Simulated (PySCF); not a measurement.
# GeBr⁺: the SCF solver's settings

Aim: find out which solver settings change the answer for GeBr⁺.

Computed with PySCF 2.14.0. Level: method and basis as typed in the scripts.

3 further runs of the same task are left out: 3 that didn't finish.

### 1 Starting geometry

GeBr⁺: 2 atoms, charge 1, spin multiplicity 1.

Bond lengths: Ge1–Br2 2.256 Å.

### 2 Base script

Input file input.py:

```python
from pyscf import gto, scf, mp

mol = gto.M(
    atom='Ge 0 0 0; Br 0 0 2.256',
    basis='ano-rcc-vdzp',
    charge=1,
    spin=0,
    verbose=4,
)
mf = scf.RHF(mol)
mf = mf.sfx2c1e()
mf.kernel()
mp.MP2(mf, frozen=18).kernel()
mf.dip_moment()
print('orbital energies (hartree):', mf.mo_energy[..., max(0, mol.nelec[1]-3):mol.nelec[0]+3].round(4))
```

Command:

```
python input.py
```

The log of this run is left out.

Base result: E(SCF) = -4701.310984 Eh, 10 cycles, E(MP2) − E(SCF) = -0.34981 Eh.

The bond length is a typed value, not an optimised one. The dipole of an ion depends on the origin.

### 3 Second-order solver on

Variant 1 changes second-order solver: off → on.

Edit input.py of step 2 so:

```diff
@@ -11,2 +11,3 @@
 mf = mf.sfx2c1e()
+mf = mf.newton()
 mf.kernel()
```

Command:

```
python input.py
```

Output:

```text
PySCF version 2.14.0

[INPUT] verbose = 4
[INPUT] num. atoms = 2
[INPUT] num. electrons = 66
[INPUT] charge = 1
[INPUT] spin (= nelec alpha-beta = 2S) = 0
[INPUT] symmetry False subgroup None
[INPUT] Mole.unit = angstrom
[INPUT] Symbol           X                Y                Z      unit          X                Y                Z       unit  Magmom
[INPUT]  1 Ge     0.000000000000   0.000000000000   0.000000000000 AA    0.000000000000   0.000000000000   0.000000000000 Bohr   0.0
[INPUT]  2 Br     0.000000000000   0.000000000000   2.256000000000 AA    0.000000000000   0.000000000000   4.263222137019 Bohr   0.0

nuclear repulsion = 262.71209052766
number of shells = 6
number of NR pGTOs = 252
number of NR cGTOs = 54
basis = ano-rcc-vdzp
ecp = {}

******** <class 'pyscf.soscf.newton_ah.SecondOrdersfX2C1eRHF'> ********
method = SecondOrdersfX2C1eRHF
initial guess = minao
damping factor = 0
level_shift factor = 0
DIIS = <class 'pyscf.scf.diis.CDIIS'>
diis_start_cycle = 1
diis_space = 8
diis_damp = 0
SCF conv_tol = 1e-09
SCF conv_tol_grad = None
SCF max_cycles = 50
direct_scf = True
direct_scf_tol = 1e-13

******** <class 'pyscf.x2c.sfx2c1e.SpinFreeX2CHelper'> ********
approx = 1e
xuncontract = 1
******** <class 'pyscf.x2c.sfx2c1e.sfX2C1eRHF'> Newton solver flags ********
SCF tol = 1e-09
conv_tol_grad = None
max. SCF cycles = 50
direct_scf = True
direct_scf_tol = 1e-13
max_cycle_inner = 12
max_stepsize = 0.05
ah_start_tol = 1e+09
ah_level_shift = 0
ah_conv_tol = 1e-12
ah_lindep = 1e-14
ah_start_cycle = 1
ah_max_cycle = 40
ah_grad_trust_region = 2.5
kf_interval = 4
kf_trust_region = 5
canonicalization = True
Set conv_tol_grad to 3.16228e-05
Initial guess from minao.
  HOMO = -0.337145037688531  LUMO = -0.0383667896416888  gap/eV = 8.13017
Initial guess E= -4701.24684468518  |g|= 0.386532
macro= 0  E= -4701.30940081648  delta_E= -0.0625561  |g|= 0.0733456  3 KF 9 JK
macro= 1  E= -4701.31098408401  delta_E= -0.00158327  |g|= 0.00034087  3 KF 12 JK
macro= 2  E= -4701.31098408558  delta_E= -1.56706e-09  |g|= 3.98868e-05  1 KF 4 JK
macro= 3  E= -4701.31098408558  delta_E= -5.45697e-12  |g|= 1.04718e-05  1 KF 2 JK
Canonicalize SCF orbitals
macro X = 4  E=-4701.31098408558  |g|= 1.04718e-05  total 9 KF 32 JK
converged SCF energy = -4701.31098408558

******** <class 'pyscf.mp.mp2.RMP2'> ********
nocc = 15, nmo = 36
frozen orbitals 18
E(RMP2) = -4701.66079227607  E_corr = -0.349808190489044
E(SCS-RMP2) = -4701.63259948989  E_corr = -0.32161540430609
E_corr(same-spin) = -0.113255104939343
E_corr(oppo-spin) = -0.236553085549702
Dipole moment(X, Y, Z, Debye): -0.00000, -0.00000,  1.12766
orbital energies (hartree): [-0.6563 -0.6537 -0.6537 -0.2398 -0.2398 -0.1103]
```

Wall time 6.3 s (1 thread, shared host).

Result: E(SCF) = -4701.310984 Eh (no change), 4 macro-iterations, E(MP2) − E(SCF) = -0.34981 Eh.

### 4 Point-group symmetry on

Variant 2 changes point-group symmetry: off → on.

Edit input.py of step 2 so:

```diff
@@ -7,2 +7,3 @@
     spin=0,
+    symmetry=True,
     verbose=4,
```

Command:

```
python input.py
```

Output:

```text
[... 7 set-up lines left out, the same as in an earlier log ...]
[INPUT] symmetry True subgroup None
[... 6 set-up lines left out, the same as in an earlier log ...]
point group symmetry = Coov
symmetry origin: [0.         0.         2.22705634]
symmetry axis x: [1. 0. 0.]
symmetry axis y: [0. 1. 0.]
symmetry axis z: [0. 0. 1.]
num. orbitals of irrep A1 = 22
num. orbitals of irrep E1x = 12
num. orbitals of irrep E1y = 12
num. orbitals of irrep E2x = 4
num. orbitals of irrep E2y = 4
[... 6 set-up lines left out, the same as in an earlier log ...]
******** <class 'pyscf.x2c.sfx2c1e.sfX2C1eSymAdaptedRHF'> ********
method = sfX2C1eSymAdaptedRHF
[... 16 set-up lines left out, the same as in an earlier log ...]
Freeze 0 electrons in irreps []
    66 free electrons in irreps A1 E1x E1y E2x E2y
Set gradient conv threshold to 3.16228e-05
[... 1 set-up line left out, the same as in an earlier log ...]
init E= -4701.56637266677
HOMO (A1) = -0.337145037688495  LUMO (E1y) = -0.0383667896219544  gap/eV = 8.13017
cycle= 1 E= -4701.2468446852  delta_E= 0.32  |g|= 0.387  |ddm|= 1.71
HOMO (E1y) = -0.623892259452101  LUMO (E1y) = -0.30229563440717  gap/eV = 8.75109
cycle= 2 E= -4701.29347518844  delta_E= -0.0466  |g|= 0.289  |ddm|= 0.881
HOMO (E1y) = -0.65743212569098  LUMO (E1y) = -0.255325435043854  gap/eV = 10.94188
cycle= 3 E= -4701.31054980326  delta_E= -0.0171  |g|= 0.0309  |ddm|= 0.242
HOMO (E1y) = -0.653490816401824  LUMO (E1y) = -0.240750824162742  gap/eV = 11.23123
cycle= 4 E= -4701.31089657219  delta_E= -0.000347  |g|= 0.0102  |ddm|= 0.0515
HOMO (E1y) = -0.653102401012926  LUMO (E1y) = -0.239526725102229  gap/eV = 11.25397
cycle= 5 E= -4701.3109668759  delta_E= -7.03e-05  |g|= 0.00364  |ddm|= 0.025
HOMO (E1y) = -0.653835265444753  LUMO (E1y) = -0.239704745609224  gap/eV = 11.26907
cycle= 6 E= -4701.31097950589  delta_E= -1.26e-05  |g|= 0.00177  |ddm|= 0.0105
HOMO (E1y) = -0.653610660592703  LUMO (E1y) = -0.239847890313832  gap/eV = 11.25906
cycle= 7 E= -4701.31098370173  delta_E= -4.2e-06  |g|= 0.000477  |ddm|= 0.00823
HOMO (E1y) = -0.653743263396654  LUMO (E1y) = -0.239818946154378  gap/eV = 11.26345
cycle= 8 E= -4701.31098408114  delta_E= -3.79e-07  |g|= 7.04e-05  |ddm|= 0.00278
HOMO (E1y) = -0.653718934153939  LUMO (E1y) = -0.239815958288933  gap/eV = 11.26287
cycle= 9 E= -4701.31098408559  delta_E= -4.46e-09  |g|= 6.29e-06  |ddm|= 0.000276
HOMO (E1y) = -0.653720253025992  LUMO (E1y) = -0.239815032945735  gap/eV = 11.26293
cycle= 10 E= -4701.31098408562  delta_E= -2.64e-11  |g|= 9.38e-07  |ddm|= 2.27e-05
HOMO (E1y) = -0.65372051317019  LUMO (E1y) = -0.239814906973282  gap/eV = 11.26295
Extra cycle  E= -4701.31098408562  delta_E= -1.82e-12  |g|= 4.23e-07  |ddm|= 2.17e-06
converged SCF energy = -4701.31098408562

******** <class 'pyscf.mp.mp2.RMP2'> ********
nocc = 15, nmo = 36
frozen orbitals 18
E(RMP2) = -4701.66079216922  E_corr = -0.349808083600032
E(SCS-RMP2) = -4701.63259940484  E_corr = -0.321615319215628
E_corr(same-spin) = -0.113255055120473
E_corr(oppo-spin) = -0.236553028479559
Dipole moment(X, Y, Z, Debye):  0.00000, -0.00000,  1.12771
orbital energies (hartree): [-0.6563 -0.6537 -0.6537 -0.2398 -0.2398 -0.1103]
```

Run time: 6.3 s. Hardware: 1 thread, shared host.

Result: E(SCF) = -4701.310984 Eh (no change), 10 cycles, E(MP2) − E(SCF) = -0.34981 Eh.

### 5 Level shift 0.1 hartree

Variant 3 changes level shift: none → 0.1 hartree.

Edit input.py of step 2 so:

```diff
@@ -11,2 +11,3 @@
 mf = mf.sfx2c1e()
+mf.level_shift = 0.1
 mf.kernel()
```

Command:

```
python input.py
```

Output:

```text
[... 20 set-up lines left out, the same as in an earlier log ...]
******** <class 'pyscf.x2c.sfx2c1e.sfX2C1eRHF'> ********
method = sfX2C1eRHF
[... 2 set-up lines left out, the same as in an earlier log ...]
level_shift factor = 0.1
[... 15 set-up lines left out, the same as in an earlier log ...]
init E= -4701.56637266677
  HOMO = -0.303377109784679  LUMO = 0.031051328428248  gap/eV = 9.10026
cycle= 1 E= -4701.24348577326  delta_E= 0.323  |g|= 0.395  |ddm|=  1.7
  HOMO = -0.622809513131388  LUMO = -0.204754602621074  gap/eV = 11.37585
cycle= 2 E= -4701.30276063799  delta_E= -0.0593  |g|= 0.231  |ddm|= 0.729
  HOMO = -0.65291179617771  LUMO = -0.157106638346944  gap/eV = 13.49155
cycle= 3 E= -4701.31027985844  delta_E= -0.00752  |g|= 0.0394  |ddm|= 0.109
  HOMO = -0.655815630387035  LUMO = -0.141967889117221  gap/eV = 13.98251
cycle= 4 E= -4701.31085684499  delta_E= -0.000577  |g|= 0.0131  |ddm|= 0.0491
  HOMO = -0.652893474891665  LUMO = -0.139624607813773  gap/eV = 13.96676
cycle= 5 E= -4701.31094712426  delta_E= -9.03e-05  |g|= 0.0049  |ddm|= 0.0253
  HOMO = -0.65367607265759  LUMO = -0.139674319882539  gap/eV = 13.98670
cycle= 6 E= -4701.31097246302  delta_E= -2.53e-05  |g|= 0.00246  |ddm|= 0.0141
  HOMO = -0.653614397873929  LUMO = -0.139844427855139  gap/eV = 13.98039
cycle= 7 E= -4701.31098251723  delta_E= -1.01e-05  |g|= 0.000863  |ddm|= 0.0119
  HOMO = -0.653771220809866  LUMO = -0.1398178773644  gap/eV = 13.98538
cycle= 8 E= -4701.31098398424  delta_E= -1.47e-06  |g|= 0.000228  |ddm|= 0.00504
  HOMO = -0.653719640779547  LUMO = -0.139814672752537  gap/eV = 13.98407
cycle= 9 E= -4701.31098408037  delta_E= -9.61e-08  |g|= 5.33e-05  |ddm|= 0.00137
  HOMO = -0.65372305275422  LUMO = -0.139813317678502  gap/eV = 13.98420
cycle= 10 E= -4701.31098408534  delta_E= -4.96e-09  |g|= 1.32e-05  |ddm|= 0.000309
  HOMO = -0.653720556882209  LUMO = -0.139815173472729  gap/eV = 13.98408
cycle= 11 E= -4701.3109840856  delta_E= -2.66e-10  |g|= 2.86e-06  |ddm|= 7.47e-05
  HOMO = -0.653720726557342  LUMO = -0.23981475944689  gap/eV = 11.26296
Extra cycle  E= -4701.31098408561  delta_E= -9.09e-12  |g|= 1.87e-06  |ddm|= 1e-05
converged SCF energy = -4701.31098408561

******** <class 'pyscf.mp.mp2.RMP2'> ********
nocc = 15, nmo = 36
frozen orbitals 18
E(RMP2) = -4701.66079229954  E_corr = -0.349808213925653
E(SCS-RMP2) = -4701.63259951604  E_corr = -0.321615430428765
E_corr(same-spin) = -0.113255107248482
E_corr(oppo-spin) = -0.236553106677171
Dipole moment(X, Y, Z, Debye): -0.00000, -0.00000,  1.12770
orbital energies (hartree): [-0.6563 -0.6537 -0.6537 -0.2398 -0.2398 -0.1103]
```

Run time: 6.2 s. Hardware: 1 thread, shared host.

This run: E(SCF) = -4701.310984 Eh (no change), 11 cycles, E(MP2) − E(SCF) = -0.34981 Eh.

### 6 Initial guess 1e

Variant 4 changes initial guess: minao → 1e.

Edit input.py of step 2 so:

```diff
@@ -11,2 +11,3 @@
 mf = mf.sfx2c1e()
+mf.init_guess = '1e'
 mf.kernel()
```

Command:

```
python input.py
```

Output:

```text
[... 22 set-up lines left out, the same as in an earlier log ...]
initial guess = 1e
[... 16 set-up lines left out, the same as in an earlier log ...]
Initial guess from hcore.
  HOMO = -30.0289443336809  LUMO = -29.4260549136844  gap/eV = 16.40546
init E= -4670.97443366513
  HOMO = 0.235618571013002  LUMO = 0.268719415147039  gap/eV = 0.90072
cycle= 1 E= -4620.81690256009  delta_E= 50.2  |g|= 16.4  |ddm|= 12.2
  HOMO = -2.1055422156511  LUMO = -2.08034667329462  gap/eV = 0.68561
cycle= 2 E= -4544.74508022351  delta_E= 76.1  |g|= 10.6  |ddm|= 11.7
  HOMO = -1.47769225110521  LUMO = -0.935811437545299  gap/eV = 14.74533
cycle= 3 E= -4601.49034876507  delta_E= -56.7  |g|= 9.93  |ddm|= 11.4
  HOMO = -0.889036841199339  LUMO = -0.611833648495224  gap/eV = 7.54308
cycle= 4 E= -4691.97843388894  delta_E= -90.5  |g|= 6.23  |ddm|= 9.06
  HOMO = -0.462608069341209  LUMO = -0.300545258237924  gap/eV = 4.40995
cycle= 5 E= -4698.63034434752  delta_E= -6.65  |g|= 2.67  |ddm|= 5.16
  HOMO = -0.403694122369359  LUMO = -0.100815914469491  gap/eV = 8.24174
cycle= 6 E= -4700.27178402627  delta_E= -1.64  |g|= 2.64  |ddm|= 2.57
  HOMO = -0.393369890192525  LUMO = -0.0486163721096067  gap/eV = 9.38122
cycle= 7 E= -4700.15203576688  delta_E= 0.12  |g|= 2.64  |ddm|= 0.382
  HOMO = -0.393829116673235  LUMO = -0.0483015260312234  gap/eV = 9.40228
cycle= 8 E= -4700.15416309902  delta_E= -0.00213  |g|= 2.63  |ddm|= 0.00279
  HOMO = -0.579168831902076  LUMO = -0.150695380396078  gap/eV = 11.65936
cycle= 9 E= -4700.99976496236  delta_E= -0.846  |g|= 1.24  |ddm|= 1.21
  HOMO = -0.65302499672512  LUMO = -0.243134360554983  gap/eV = 11.15369
cycle= 10 E= -4701.28727335352  delta_E= -0.288  |g|= 0.339  |ddm|= 1.09
  HOMO = -0.649841641357671  LUMO = -0.238991965424015  gap/eV = 11.17979
cycle= 11 E= -4701.3102188808  delta_E= -0.0229  |g|= 0.0624  |ddm|= 0.425
  HOMO = -0.652950190221413  LUMO = -0.240249548344315  gap/eV = 11.23016
cycle= 12 E= -4701.31097242677  delta_E= -0.000754  |g|= 0.00408  |ddm|= 0.0793
  HOMO = -0.653815697679433  LUMO = -0.239729039321554  gap/eV = 11.26787
cycle= 13 E= -4701.3109831097  delta_E= -1.07e-05  |g|= 0.00113  |ddm|= 0.00905
  HOMO = -0.653711300703044  LUMO = -0.239794096734722  gap/eV = 11.26326
cycle= 14 E= -4701.310983992  delta_E= -8.82e-07  |g|= 0.000226  |ddm|= 0.00304
  HOMO = -0.653724571878036  LUMO = -0.239818943004048  gap/eV = 11.26295
cycle= 15 E= -4701.31098407946  delta_E= -8.75e-08  |g|= 6.35e-05  |ddm|= 0.00118
  HOMO = -0.653718670273437  LUMO = -0.23981654724071  gap/eV = 11.26285
cycle= 16 E= -4701.31098408554  delta_E= -6.09e-09  |g|= 1.08e-05  |ddm|= 0.000381
  HOMO = -0.653720554343338  LUMO = -0.239814604476341  gap/eV = 11.26295
cycle= 17 E= -4701.31098408561  delta_E= -7.09e-11  |g|= 1.95e-06  |ddm|= 2.33e-05
  HOMO = -0.653720191707863  LUMO = -0.239815051253084  gap/eV = 11.26293
Extra cycle  E= -4701.31098408561  delta_E= 9.09e-13  |g|= 8.95e-07  |ddm|= 3.42e-06
converged SCF energy = -4701.31098408561

******** <class 'pyscf.mp.mp2.RMP2'> ********
nocc = 15, nmo = 36
frozen orbitals 18
E(RMP2) = -4701.66079227258  E_corr = -0.349808186964535
E(SCS-RMP2) = -4701.6325994959  E_corr = -0.321615410292198
E_corr(same-spin) = -0.113255093152205
E_corr(oppo-spin) = -0.23655309381233
Dipole moment(X, Y, Z, Debye): -0.00000, -0.00000,  1.12771
orbital energies (hartree): [-0.6563 -0.6537 -0.6537 -0.2398 -0.2398 -0.1103]
```

It took 6.4 s on 1 thread, shared host.

Outcome: E(SCF) = -4701.310984 Eh (no change), 17 cycles, E(MP2) − E(SCF) = -0.34981 Eh.

### 7 DIIS space off

Variant 5 changes DIIS space: default → off.

Edit input.py of step 2 so:

```diff
@@ -11,2 +11,3 @@
 mf = mf.sfx2c1e()
+mf.diis = False
 mf.kernel()
```

Command:

```
python input.py
```

Output:

```text
[... 25 set-up lines left out, the same as in an earlier log ...]
DIIS disabled
[... 11 set-up lines left out, the same as in an earlier log ...]
init E= -4701.56637266677
  HOMO = -0.337145037688531  LUMO = -0.0383667896416888  gap/eV = 8.13017
cycle= 1 E= -4701.24684468518  delta_E= 0.32  |g|= 0.387  |ddm|= 1.71
  HOMO = -0.623892259428996  LUMO = -0.302295634445842  gap/eV = 8.75109
cycle= 2 E= -4701.29347518845  delta_E= -0.0466  |g|= 0.289  |ddm|= 0.881
  HOMO = -0.656293916240246  LUMO = -0.222773093196797  gap/eV = 11.79670
cycle= 3 E= -4701.30384616495  delta_E= -0.0104  |g|= 0.218  |ddm|= 0.379
  HOMO = -0.634750319804262  LUMO = -0.251883413370776  gap/eV = 10.41834
cycle= 4 E= -4701.30760578957  delta_E= -0.00376  |g|= 0.162  |ddm|= 0.248
  HOMO = -0.657061625928872  LUMO = -0.232728246542386  gap/eV = 11.54670
cycle= 5 E= -4701.30936190056  delta_E= -0.00176  |g|= 0.121  |ddm|= 0.158
  HOMO = -0.64578929538728  LUMO = -0.244759987292252  gap/eV = 10.91256
cycle= 6 E= -4701.31017270325  delta_E= -0.000811  |g|= 0.0889  |ddm|= 0.106
  HOMO = -0.656442308270454  LUMO = -0.236557635190226  gap/eV = 11.42564
cycle= 7 E= -4701.31057395705  delta_E= -0.000401  |g|= 0.0655  |ddm|= 0.0697
  HOMO = -0.650404466823842  LUMO = -0.242141229146094  gap/eV = 11.10941
cycle= 8 E= -4701.31077405563  delta_E= -0.0002  |g|= 0.0477  |ddm|= 0.0485
  HOMO = -0.655867526201158  LUMO = -0.238221178777055  gap/eV = 11.36474
cycle= 9 E= -4701.31087598379  delta_E= -0.000102  |g|= 0.0348  |ddm|= 0.033
  HOMO = -0.652250056929664  LUMO = -0.240961685694989  gap/eV = 11.19173
cycle= 10 E= -4701.3109282382  delta_E= -5.23e-05  |g|= 0.0253  |ddm|= 0.0234
  HOMO = -0.654705601497648  LUMO = -0.239013001948483  gap/eV = 11.31157
cycle= 11 E= -4701.3109551748  delta_E= -2.69e-05  |g|= 0.0183  |ddm|= 0.0163
  HOMO = -0.653030750189932  LUMO = -0.240393228074396  gap/eV = 11.22844
cycle= 12 E= -4701.31096910527  delta_E= -1.39e-05  |g|= 0.0132  |ddm|= 0.0116
  HOMO = -0.654195100129652  LUMO = -0.239405626204757  gap/eV = 11.28700
cycle= 13 E= -4701.31097631712  delta_E= -7.21e-06  |g|= 0.00958  |ddm|= 0.00822
  HOMO = -0.65338357042124  LUMO = -0.240110249505492  gap/eV = 11.24574
cycle= 14 E= -4701.31098005634  delta_E= -3.74e-06  |g|= 0.00692  |ddm|= 0.0059
  HOMO = -0.653956496322524  LUMO = -0.239604412287835  gap/eV = 11.27509
cycle= 15 E= -4701.31098199505  delta_E= -1.94e-06  |g|= 0.00499  |ddm|= 0.00421
  HOMO = -0.653551607354129  LUMO = -0.239966816883884  gap/eV = 11.25422
cycle= 16 E= -4701.31098300094  delta_E= -1.01e-06  |g|= 0.0036  |ddm|= 0.00303
  HOMO = -0.653840065269495  LUMO = -0.239706205709302  gap/eV = 11.26916
cycle= 17 E= -4701.31098352276  delta_E= -5.22e-07  |g|= 0.0026  |ddm|= 0.00217
  HOMO = -0.653634515128233  LUMO = -0.239893362364179  gap/eV = 11.25847
cycle= 18 E= -4701.31098379355  delta_E= -2.71e-07  |g|= 0.00187  |ddm|= 0.00156
  HOMO = -0.653781708257927  LUMO = -0.239758655492379  gap/eV = 11.26614
cycle= 19 E= -4701.31098393405  delta_E= -1.41e-07  |g|= 0.00135  |ddm|= 0.00112
  HOMO = -0.653676319129097  LUMO = -0.239855524620644  gap/eV = 11.26064
cycle= 20 E= -4701.31098400697  delta_E= -7.29e-08  |g|= 0.000972  |ddm|= 0.000807
  HOMO = -0.653751998999055  LUMO = -0.239785771275003  gap/eV = 11.26459
cycle= 21 E= -4701.3109840448  delta_E= -3.78e-08  |g|= 0.000701  |ddm|= 0.00058
  HOMO = -0.653697666492878  LUMO = -0.239835969761103  gap/eV = 11.26175
cycle= 22 E= -4701.31098406444  delta_E= -1.96e-08  |g|= 0.000505  |ddm|= 0.000418
  HOMO = -0.653736741259509  LUMO = -0.239799814871601  gap/eV = 11.26380
cycle= 23 E= -4701.31098407463  delta_E= -1.02e-08  |g|= 0.000364  |ddm|= 0.000301
  HOMO = -0.653708646143983  LUMO = -0.239825845174067  gap/eV = 11.26232
cycle= 24 E= -4701.31098407992  delta_E= -5.29e-09  |g|= 0.000262  |ddm|= 0.000217
  HOMO = -0.653728867644968  LUMO = -0.239807095127858  gap/eV = 11.26339
cycle= 25 E= -4701.31098408266  delta_E= -2.74e-09  |g|= 0.000189  |ddm|= 0.000156
  HOMO = -0.653714315981975  LUMO = -0.239820597815392  gap/eV = 11.26262
cycle= 26 E= -4701.31098408408  delta_E= -1.42e-09  |g|= 0.000136  |ddm|= 0.000112
  HOMO = -0.653724793949371  LUMO = -0.23981087112505  gap/eV = 11.26317
cycle= 27 E= -4701.31098408482  delta_E= -7.39e-10  |g|= 9.8e-05  |ddm|= 8.09e-05
  HOMO = -0.653717250340192  LUMO = -0.239817876687151  gap/eV = 11.26278
cycle= 28 E= -4701.3109840852  delta_E= -3.85e-10  |g|= 7.06e-05  |ddm|= 5.83e-05
  HOMO = -0.653722683324262  LUMO = -0.239812830103842  gap/eV = 11.26306
cycle= 29 E= -4701.3109840854  delta_E= -1.99e-10  |g|= 5.09e-05  |ddm|= 4.2e-05
  HOMO = -0.653718770832179  LUMO = -0.239816465146631  gap/eV = 11.26286
cycle= 30 E= -4701.31098408551  delta_E= -1.07e-10  |g|= 3.66e-05  |ddm|= 3.02e-05
  HOMO = -0.653721588967049  LUMO = -0.239813846554686  gap/eV = 11.26300
cycle= 31 E= -4701.31098408556  delta_E= -4.91e-11  |g|= 2.64e-05  |ddm|= 2.18e-05
  HOMO = -0.653719559230239  LUMO = -0.239815732805637  gap/eV = 11.26290
Extra cycle  E= -4701.31098408559  delta_E= -2.73e-11  |g|= 1.9e-05  |ddm|= 1.57e-05
converged SCF energy = -4701.31098408559

******** <class 'pyscf.mp.mp2.RMP2'> ********
nocc = 15, nmo = 36
frozen orbitals 18
E(RMP2) = -4701.66079198013  E_corr = -0.349807894548605
E(SCS-RMP2) = -4701.63259924959  E_corr = -0.321615164005069
E_corr(same-spin) = -0.113254972446067
E_corr(oppo-spin) = -0.236552922102539
Dipole moment(X, Y, Z, Debye): -0.00000, -0.00000,  1.12775
orbital energies (hartree): [-0.6563 -0.6537 -0.6537 -0.2398 -0.2398 -0.1103]
```

Wall time 6.5 s (1 thread, shared host).

Result: E(SCF) = -4701.310984 Eh (no change), 31 cycles, E(MP2) − E(SCF) = -0.34981 Eh.

[end of part 1 of 2]
